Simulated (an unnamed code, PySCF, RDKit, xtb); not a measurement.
# Isomers of GaSi2NH8O2, a sample narrowed down, part 2 of 2

Which of a sample of isomers of GaSi2NH8O2 is the most stable in the gas at 298.15 K, and what are its properties? The sample is small against all isomers, and the most stable one of this formula need not be in it. One structure proposed beforehand is put among the starts (marked given), to see whether the search confirms or beats it.

xtb, the unnamed code and PySCF; isolated molecules. The steps go on from the part before.

## 11. c711a at CCSD(T)/def2-SVP

Contents of input.yaml:

```yaml
basis:
  gaussian: {orbitals: def2-SVP}
crystal:
  periodic: [false, false, false]
  atoms:
    - {symbol: Ga, position_ang: [-0.318367, -0.876585, 0.884205]}
    - {symbol: "N", position_ang: [-0.771399, -2.094815, 2.109622]}
    - {symbol: O, position_ang: [0.322411, -1.374337, -0.693884]}
    - {symbol: O, position_ang: [-0.508983, 0.856005, 1.216641]}
    - {symbol: Si, position_ang: [0.869710, -0.713355, -2.106788]}
    - {symbol: Si, position_ang: [-0.286405, 2.321016, 0.483873]}
    - {symbol: H, position_ang: [-0.660362, -3.089443, 1.969182]}
    - {symbol: H, position_ang: [-1.121986, -1.853973, 3.026394]}
    - {symbol: H, position_ang: [-0.268355, -0.347469, -3.006099]}
    - {symbol: H, position_ang: [1.678097, 0.522330, -1.850381]}
    - {symbol: H, position_ang: [1.733375, -1.710529, -2.806006]}
    - {symbol: H, position_ang: [-1.133644, 3.340369, 1.171045]}
    - {symbol: H, position_ang: [1.144189, 2.751022, 0.563966]}
    - {symbol: H, position_ang: [-0.678282, 2.269774, -0.961768]}
correlation: {method: ccsd_t, frozen_orbitals: {H: 0, Si: 5, "N": 1, Ga: 9, O: 1}}
```

Started as:

```
$ dft run input.yaml --threads 2 --pin off --max-ram 6090MiB --events-out events.jsonl --progress --plain --runs-dir runs
```

Log, shortened:

```text
Warning: RAYON_NUM_THREADS=2 ignored (pool sized by the plan → 2); use --threads N
Functional definition: HF
  name "HF"
[...]
1456 factors; integrals over basis functions are off by at most 1.3e-3 eV
[...]
mean field -73729.87441530 eV, -2709.5229088584 hartree, gradient 1.2e-6 eV, S^2 0.000000; 0 other end points of the search recorded, 0 dependent functions left out
22 core orbitals not correlated: weight in the atoms' cores, before any rotation towards them, 1.000 or more for the frozen orbitals, at most 0.000 for the correlated occupied ones
reference -73729.87441530 eV, -2709.5229088584 hartree; 23, 23 occupied and 105, 105 virtual orbitals, 1456 factors
second order -25.84121384 eV of doubles, -0.00000000 eV of singles
cycle   1  -26.02546414 eV  change   -1.8e-1 eV  update   1.4e-1
[...]
cycle   9  -27.04626025 eV  change   -1.3e-5 eV  update   2.5e-5
perturbative correction -0.70083568 eV, -0.0257552362 hartree
Total energy: -73757.62151122 eV, -2710.5425958260 hartree
```

It took 66 s on 2 threads of Arm Neoverse V1, shared host; peak memory 1.2 GiB.

## 12. Free energies and the winner

Energies in kcal/mol from c494a; G adds the thermal terms to the CCSD(T)/def2-SVP + MP2/def2-TZVPP - MP2/def2-SVP energy. The columns left of the relaxed level are at the tight-binding geometries.

| label | SMILES | spin | GFN2-xTB | HF/STO-3G | r2SCAN-D4/def2-SVP | PBE0-D4/def2-SVP | HF/def2-SVP | MP2/def2-SVP | CCSD(T)/def2-SVP + MP2/def2-TZVPP - MP2/def2-SVP | G | share at equilibrium | T1 |
| --- | --- | --- | --- | --- | --- | --- | --- | --- | --- | --- | --- | --- |
| c494a | [NH]1[SiH2][O][SiH2][OH][GaH2]1 ‡ | singlet | 0.0 | 0.0 | 0.0 | 0.0 | 0.0 | 0.0 | 0.0 | 0.0 | 99.7 % | 0.013 |
| c358d | [NH2][GaH][O][SiH2]O[SiH3] | singlet | 3.9 | 18.0 | 2.6 | 7.0 | 1.9 | 4.5 | 5.4 | 3.9 | 0.1 % | 0.014 |
| c092a | [NH]1[SiH2][O][GaH2][OH][SiH2]1 ‡ | singlet | -2.0 | -4.2 | -2.9 | 1.5 | 0.5 | 1.6 | 3.2 | 4.3 | 0.1 % | 0.013 |
| c996d | [SiH3][O][GaH]1[NH2][SiH2][O]1 ‡ | singlet | 4.8 | 7.6 | -1.5 | 3.4 | 3.1 | 0.8 | 4.1 | 4.6 | < 0.1 % | 0.013 |
| c711a | [NH2][Ga]([O][SiH3])[O][SiH3] | singlet | 20.3 | 17.0 | 15.7 | 21.1 | 13.0 | 15.9 | 20.1 | 17.9 | < 0.1 % | 0.013 |

‡ marks the bonded skeleton alone, with all bonds drawn single: no Lewis structure was assigned that passes a check against the bond lengths.

Lowest found: c494a, `[NH]1[SiH2][O][SiH2][OH][GaH2]1` ‡, a singlet. Bond lengths: Ga1–N2 1.885 Å, Ga1–O3 2.182 Å, O3–Si5 1.719 Å, O4–Si5 1.640 Å, N2–Si6 1.712 Å, O4–Si6 1.703 Å, O3–H7 0.965 Å, Si5–H8 1.485 Å, Si5–H9 1.482 Å, Si6–H10 1.489 Å, Si6–H11 1.492 Å, N2–H12 1.015 Å, Ga1–H13 1.566 Å, Ga1–H14 1.573 Å. Some angles: Ga1–N2–Si6 124.1°, N2–Ga1–O3 92.8°, Ga1–O3–Si5 118.2°, O3–Si5–O4 110.3°, Si5–O4–Si6 122.9°, N2–Si6–O4 106.9°, Ga1–N2–H12 116.7°, Si6–N2–H12 117.3°, N2–Ga1–H13 114.8°, N2–Ga1–H14 115.2°.

```xyz
14

Ga   -0.5084    2.6414    0.3071
N     0.8358    1.3812    0.7064
O    -2.0831    1.1315    0.3394
O    -0.6344   -0.5710    1.9535
Si   -1.6389   -0.4980    0.6591
Si    0.8019    0.3381    2.0630
H    -2.8845    1.4458    0.7752
H    -2.9080   -1.1994    0.9809
H    -1.0274   -0.9799   -0.6020
H     0.6982    1.0565    3.3626
H     1.9569   -0.6057    2.0636
H     1.4816    1.1502   -0.0423
H    -0.5111    3.1507   -1.1741
H    -1.0796    3.4275    1.5440
```

‡ marks the bonded skeleton alone, with all bonds drawn single: no Lewis structure was assigned that passes a check against the bond lengths.

## 13. Density, orbitals and dipole (PBE0/def2-SVPD)

Contents of input.yaml:

```yaml
basis:
  gaussian:
    orbitals: def2-SVPD
crystal:
  periodic: [false, false, false]
  atoms:
    - symbol: Ga
      position_ang: [-0.508392, 2.641423, 0.307073]
    - symbol: "N"
      position_ang: [0.835775, 1.381174, 0.706389]
    - symbol: O
      position_ang: [-2.083059, 1.131517, 0.339376]
    - symbol: O
      position_ang: [-0.634443, -0.570979, 1.953501]
    - symbol: Si
      position_ang: [-1.638872, -0.497978, 0.659096]
    - symbol: Si
      position_ang: [0.801915, 0.338085, 2.063002]
    - symbol: H
      position_ang: [-2.884548, 1.445832, 0.775218]
    - symbol: H
      position_ang: [-2.907969, -1.199411, 0.980863]
    - symbol: H
      position_ang: [-1.027450, -0.979909, -0.601998]
    - symbol: H
      position_ang: [0.698185, 1.056493, 3.362602]
    - symbol: H
      position_ang: [1.956949, -0.605709, 2.063560]
    - symbol: H
      position_ang: [1.481646, 1.150245, -0.042337]
    - symbol: H
      position_ang: [-0.511064, 3.150678, -1.174126]
    - symbol: H
      position_ang: [-1.079616, 3.427486, 1.543982]
hamiltonian:
  xc: {name: PBE0}
output:
  forces: true
  orbitals: {seedname: orbitals}
```

Started as:

```
$ dft run input.yaml --threads 2 --pin off --max-ram 6090MiB --events-out events.jsonl --progress --plain --runs-dir runs
```

Log, shortened:

```text
Warning: RAYON_NUM_THREADS=2 ignored (pool sized by the plan → 2); use --threads N
[... 2 set-up lines as earlier in the session ...]
[...]
2090 factors; integrals over basis functions are off by at most 1.3e-3 eV
[...]
mean field -73817.15922403 eV, -2712.7305664155 hartree, gradient 3.5e-5 eV, S^2 0.000000; 0 other end points of the search recorded, 0 dependent functions left out
[...]
Atom 9 at     0.698185     1.056493     3.362602 Å, force    -0.018840     0.002774    -0.007815 eV/Å
Atom 10 at     1.956949    -0.605709     2.063560 Å, force    -0.022664    -0.008307     0.000449 eV/Å
Atom 11 at     1.481646     1.150245    -0.042337 Å, force    -0.038966     0.033176     0.081376 eV/Å
Atom 12 at    -0.511064     3.150678    -1.174126 Å, force    -0.011491    -0.012887     0.028939 eV/Å
Atom 13 at    -1.079616     3.427486     1.543982 Å, force    -0.003486    -0.014621    -0.030112 eV/Å
Dipole moment:    -0.337487    -0.229194    -0.136472 e Å
```

It took 14 s on 2 threads of Arm Neoverse V1, shared host; peak memory 0.84 GiB.

## 14. Electronic excitations (TD-CAM-B3LYP/def2-SVPD)

An in-house driver calls PySCF's response routines at TD-CAM-B3LYP/def2-SVPD; it has no typed input.

Log:

```text
coarse grid: 55496 points
cycle   1  E = -2713.3123072460  dE = -1.368e-02  |g| = 1.071e+00  |ddm| = 5.079e+00
cycle   2  E = -2713.1699342122  dE =  1.424e-01  |g| = 1.401e+00  |ddm| = 3.455e+00
cycle   3  E = -2713.5159342874  dE = -3.460e-01  |g| = 8.915e-02  |ddm| = 1.770e+00
cycle   4  E = -2713.5170543415  dE = -1.120e-03  |g| = 5.856e-02  |ddm| = 2.288e-01
cycle   5  E = -2713.5175790419  dE = -5.247e-04  |g| = 1.070e-02  |ddm| = 7.410e-02
cycle   6  E = -2713.5176030097  dE = -2.397e-05  |g| = 3.483e-03  |ddm| = 2.740e-02
cycle   7  E = -2713.5176050544  dE = -2.045e-06  |g| = 9.672e-04  |ddm| = 5.322e-03
final grid: 113528 points
cycle   8  E = -2713.5175828373  dE = -5.403e-08  |g| = 1.141e-03  |ddm| = 6.960e-03
cycle   9  E = -2713.5175826948  dE =  1.425e-07  |g| = 1.477e-03  |ddm| = 3.185e-03
cycle  10  E = -2713.5175830379  dE = -3.431e-07  |g| = 9.996e-05  |ddm| = 1.642e-03
cycle  11  E = -2713.5175830396  dE = -1.682e-09  |g| = 2.250e-05  |ddm| = 1.537e-04
cycle  12  E = -2713.5175830397  dE = -1.519e-10  |g| = 7.153e-06  |ddm| = 6.747e-05
converged SCF energy = -2713.5175830397

Static polarisability (au): isotropic 91.234, principal 84.803 91.276 97.623

Singlet excitations
state   eV       nm        f      main configurations
  1   6.3506    195.2   0.01907   H->L 0.68, H->L+1 0.18
  2   6.5358    189.7   0.04541   H->L+1 0.56, H->L 0.12, H->L+3 0.11
  3   6.8976    179.7   0.01450   H-1->L 0.64, H-1->L+1 0.09, H->L+2 0.08
  4   7.1755    172.8   0.01593   H->L+2 0.62
  5   7.3594    168.5   0.04459   H->L+3 0.39, H->L+5 0.19, H->L+1 0.09
  6   7.5802    163.6   0.05861   H-1->L+1 0.33, H->L+4 0.24, H->L+5 0.15
  7   7.6856    161.3   0.00647   H-2->L 0.23, H-1->L+1 0.22, H->L+3 0.11
  8   7.7258    160.5   0.02901   H-2->L 0.37, H->L+3 0.11, H->L+4 0.10

Triplet excitations (Tamm-Dancoff, eV): 6.0334 6.2159 6.5666
```

The roots found:

| excited state | energy (eV) | strength |
| --- | --- | --- |
| 1 | 6.351 | 0.0191 |
| 2 | 6.536 | 0.0454 |
| 3 | 6.898 | 0.0145 |
| 4 | 7.176 | 0.0159 |
| 5 | 7.359 | 0.0446 |
| 6 | 7.580 | 0.0586 |
| 7 | 7.686 | 0.0065 |
| 8 | 7.726 | 0.0290 |

## 15. NMR shieldings (GIAO PBE0/pcSseg-1)

An in-house driver calls PySCF's response routines at GIAO PBE0/pcSseg-1; it has no typed input.

Log:

```text
coarse grid: 55496 points
cycle   1  E = -2712.8174793094  dE = -2.986e-02  |g| = 1.364e+00  |ddm| = 3.570e+00
cycle   2  E = -2712.4834244360  dE =  3.341e-01  |g| = 1.907e+00  |ddm| = 2.040e+00
cycle   3  E = -2713.0468753915  dE = -5.635e-01  |g| = 2.110e-01  |ddm| = 1.491e+00
cycle   4  E = -2713.0539844025  dE = -7.109e-03  |g| = 8.797e-02  |ddm| = 1.962e-01
cycle   5  E = -2713.0548649296  dE = -8.805e-04  |g| = 1.995e-02  |ddm| = 5.630e-02
cycle   6  E = -2713.0549346763  dE = -6.975e-05  |g| = 6.802e-03  |ddm| = 1.733e-02
cycle   7  E = -2713.0549418254  dE = -7.149e-06  |g| = 1.168e-03  |ddm| = 5.229e-03
final grid: 113528 points
cycle   8  E = -2713.0549730636  dE =  8.104e-08  |g| = 1.487e-03  |ddm| = 3.379e-03
cycle   9  E = -2713.0549723605  dE =  7.031e-07  |g| = 2.376e-03  |ddm| = 2.940e-03
cycle  10  E = -2713.0549735048  dE = -1.144e-06  |g| = 2.158e-04  |ddm| = 1.783e-03
cycle  11  E = -2713.0549735134  dE = -8.553e-09  |g| = 4.561e-05  |ddm| = 1.791e-04
cycle  12  E = -2713.0549735136  dE = -2.619e-10  |g| = 5.404e-06  |ddm| = 3.207e-05
converged SCF energy = -2713.0549735136

GIAO shielding tensors (ppm)
atom      isotropic    diamagn.    paramagn.     s11        s22        s33       span
  0 Ga    1447.998    2638.260   -1190.261   1365.467   1416.711   1561.817    196.349
  1 N      203.547     329.276    -125.729    125.740    223.289    261.612    135.872
  2 O      264.196     394.255    -130.060    211.787    276.036    304.765     92.978
  3 O      213.144     401.177    -188.033    163.985    178.225    297.221    133.236
  4 Si     378.562     879.370    -500.809    358.449    369.437    407.800     49.351
  5 Si     373.729     879.707    -505.979    348.478    374.521    398.187     49.709
  6 H       28.767      30.565      -1.798     20.779     24.482     41.040     20.261
  7 H       26.305      28.379      -2.073     22.456     23.990     32.470     10.013
  8 H       25.944      31.789      -5.845     23.340     23.812     30.680      7.339
  9 H       26.078      27.894      -1.816     22.781     23.927     31.525      8.743
 10 H       26.046      29.061      -3.015     22.515     23.625     31.997      9.481
 11 H       29.128      35.379      -6.251     23.011     26.175     38.198     15.187
 12 H       26.468      28.276      -1.808     20.441     21.423     37.540     17.099
 13 H       26.468      28.268      -1.799     20.417     22.314     36.674     16.258
```

Isotropic shieldings (absolute, not shifts):

| atoms | shielding (ppm) |
| --- | --- |
| Ga1 | 1448.0 |
| N2 | 203.5 |
| O3 | 264.2 |
| O4 | 213.1 |
| Si5 | 378.6 |
| Si6 | 373.7 |
| H7 | 28.77 |
| H8 | 26.31 |
| H9 | 25.94 |
| H10 | 26.08 |
| H11 | 26.05 |
| H12 | 29.13 |
| H13 | 26.47 |
| H14 | 26.47 |

## 16. The cation at the same geometry (PBE0/def2-SVPD)

Changes to input.yaml since step 13:

```diff
@@ -1,4 +1 @@
-basis:
-  gaussian:
-    orbitals: def2-SVPD
 crystal:
@@ -8,3 +5,3 @@
       position_ang: [-0.508392, 2.641423, 0.307073]
-    - symbol: "N"
+    - symbol: N
       position_ang: [0.835775, 1.381174, 0.706389]
@@ -34,6 +31,6 @@
       position_ang: [-1.079616, 3.427486, 1.543982]
-hamiltonian:
-  xc: {name: PBE0}
-output:
-  forces: true
-  orbitals: {seedname: orbitals}
+basis:
+  gaussian: {orbitals: def2-SVPD}
+total_charge: 1
+magnetization: {spin_polarized: true, initial_magnetization: 1}
+hamiltonian: {xc: pbe0}
```

Started as:

```
$ dft run input.yaml --threads 2 --pin off --max-ram 6090MiB --events-out events.jsonl --progress --plain --runs-dir runs
```

Log, shortened:

```text
Warning: RAYON_NUM_THREADS=2 ignored (pool sized by the plan → 2); use --threads N
[... 2 set-up lines as earlier in the session ...]
[...]
1997 factors; their error is unknown
[...]
mean field -73807.97865453 eV, -2712.3931867094 hartree, gradient 1.8e-5 eV, S^2 0.757618; 4 other end points of the search recorded, 0 dependent functions left out
reference -73807.97870146 eV, -2712.3931884337 hartree; 45, 44 occupied and 171, 172 virtual orbitals, 1997 factors
Total energy: -73807.97870146 eV, -2712.3931884337 hartree
```

Wall time 34 s (2 threads of Arm Neoverse V1, shared host); peak memory 1.1 GiB.

Difference from the parent: 9.18 eV.

## 17. The anion at the same geometry (PBE0/def2-SVPD)

Contents of input.yaml:

```yaml
crystal:
  periodic: [false, false, false]
  atoms:
    - {symbol: Ga, position_ang: [-0.508392, 2.641423, 0.307073]}
    - {symbol: N, position_ang: [0.835775, 1.381174, 0.706389]}
    - {symbol: O, position_ang: [-2.083059, 1.131517, 0.339376]}
    - {symbol: O, position_ang: [-0.634443, -0.570979, 1.953501]}
    - {symbol: Si, position_ang: [-1.638872, -0.497978, 0.659096]}
    - {symbol: Si, position_ang: [0.801915, 0.338085, 2.063002]}
    - {symbol: H, position_ang: [-2.884548, 1.445832, 0.775218]}
    - {symbol: H, position_ang: [-2.907969, -1.199411, 0.980863]}
    - {symbol: H, position_ang: [-1.027450, -0.979909, -0.601998]}
    - {symbol: H, position_ang: [0.698185, 1.056493, 3.362602]}
    - {symbol: H, position_ang: [1.956949, -0.605709, 2.063560]}
    - {symbol: H, position_ang: [1.481646, 1.150245, -0.042337]}
    - {symbol: H, position_ang: [-0.511064, 3.150678, -1.174126]}
    - {symbol: H, position_ang: [-1.079616, 3.427486, 1.543982]}
basis:
  gaussian: {orbitals: def2-SVPD}
total_charge: -1
magnetization: {spin_polarized: true, initial_magnetization: 1}
hamiltonian: {xc: {name: PBE0}}
scf: {lower_state_search: off}
```

Started as:

```
$ dft run input.yaml --threads 2 --pin off --max-ram 6090MiB --events-out events.jsonl --progress --plain --runs-dir runs
```

Log, shortened:

```text
Warning: RAYON_NUM_THREADS=2 ignored (pool sized by the plan → 2); use --threads N
[... 2 set-up lines as earlier in the session ...]
[...]
1997 factors; their error is unknown
[...]
mean field -73816.35764557 eV, -2712.7011089502 hartree, gradient 5.3e-6 eV, S^2 0.751102; 0 other end points of the search recorded, 0 dependent functions left out
reference -73816.35770320 eV, -2712.7011110682 hartree; 46, 45 occupied and 170, 171 virtual orbitals, 1997 factors
Total energy: -73816.35770320 eV, -2712.7011110682 hartree
Checks for a lower state left out: stability, starts, cluster_reference, orbital_swaps, neighbouring_geometries, increment
```

Wall time 21 s (2 threads of Arm Neoverse V1, shared host); peak memory 0.99 GiB.

Parent less the species with the added electron: -0.80 eV. The extra electron isn't bound at this geometry, so the number measures the basis, not the molecule.

## 18. The triplet at the same geometry (PBE0/def2-SVPD)

Changes to input.yaml since step 17:

```diff
@@ -1 +1,4 @@
+basis:
+  gaussian:
+    orbitals: def2-SVPD
 crystal:
@@ -4,3 +7,3 @@
     - {symbol: Ga, position_ang: [-0.508392, 2.641423, 0.307073]}
-    - {symbol: N, position_ang: [0.835775, 1.381174, 0.706389]}
+    - {symbol: "N", position_ang: [0.835775, 1.381174, 0.706389]}
     - {symbol: O, position_ang: [-2.083059, 1.131517, 0.339376]}
@@ -17,7 +20,6 @@
     - {symbol: H, position_ang: [-1.079616, 3.427486, 1.543982]}
-basis:
-  gaussian: {orbitals: def2-SVPD}
-total_charge: -1
-magnetization: {spin_polarized: true, initial_magnetization: 1}
-hamiltonian: {xc: {name: PBE0}}
-scf: {lower_state_search: off}
+hamiltonian:
+  xc: pbe0
+magnetization:
+  spin_polarized: true
+  initial_magnetization: 2
```

Started as:

```
$ dft run input.yaml --threads 2 --pin off --max-ram 6090MiB --events-out events.jsonl --progress --plain --runs-dir runs
```

Log, shortened:

```text
Warning: RAYON_NUM_THREADS=2 ignored (pool sized by the plan → 2); use --threads N
[... 2 set-up lines as earlier in the session ...]
[...]
1997 factors; their error is unknown
[...]
mean field -73811.36581810 eV, -2712.5176626743 hartree, gradient 7.7e-6 eV, S^2 2.007561; 8 other end points of the search recorded, 0 dependent functions left out
reference -73811.36587183 eV, -2712.5176646489 hartree; 46, 44 occupied and 170, 172 virtual orbitals, 1997 factors
Total energy: -73811.36587183 eV, -2712.5176646489 hartree
```

It took 65 s on 2 threads of Arm Neoverse V1, shared host; peak memory 1.3 GiB.

It lies 5.79 eV above the singlet.

## 19. Results

This closing draws on all 2 parts.

| quantity | value |
| --- | --- |
| lowest structure found | [NH]1[SiH2][O][SiH2][OH][GaH2]1 ‡, singlet |
| next finalist | [NH2][GaH][O][SiH2]O[SiH3], singlet, 3.9 kcal/mol higher in G |
| share at equilibrium, among the finalists | 99.7 % |
| funnel | 73 starts, 62 minima at GFN2-xTB, 14 screening runs, 5 relaxed, 5 ranked |
| dipole moment (PBE0/def2-SVPD) | 2.07 D |
| HOMO energy (PBE0/def2-SVPD) | -7.36 eV |
| LUMO energy (PBE0/def2-SVPD) | -0.47 eV |
| HOMO–LUMO gap (PBE0/def2-SVPD) | 6.89 eV |
| lowest excitation (TD-CAM-B3LYP/def2-SVPD) | 6.35 eV (f = 0.019) |
| strongest of the states computed, same level | 7.58 eV (f = 0.059) |
| lowest triplet excitation, same level, Tamm-Dancoff | 6.03 eV |
| vertical ionisation energy | 9.18 eV |
| vertical electron affinity | -0.80 eV (unbound: the value depends on the basis) |
| vertical triplet less singlet | +5.79 eV |

In words: The lowest structure found is `[NH]1[SiH2][O][SiH2][OH][GaH2]1` ‡. Among the finalists first place is clear (3.9 kcal/mol); structures outside the list aren't covered. PBE0-D4/def2-SVP, HF/def2-SVP and MP2/def2-SVP already put its bonding pattern lowest among the structures in one piece; GFN2-xTB, HF/STO-3G and r2SCAN-D4/def2-SVP favour the singlet [NH]1[SiH2][O][GaH2][OH][SiH2]1 ‡. 10 minima inside the window were never screened. The search beats the structure proposed beforehand. Lowest found is not proven lowest: the search is finite, and each finalist counts with one conformer. The lowest isomer need not be the one that is made and kept in a bottle, which depends on barriers.

‡ marks the bonded skeleton alone, with all bonds drawn single: no Lewis structure was assigned that passes a check against the bond lengths.
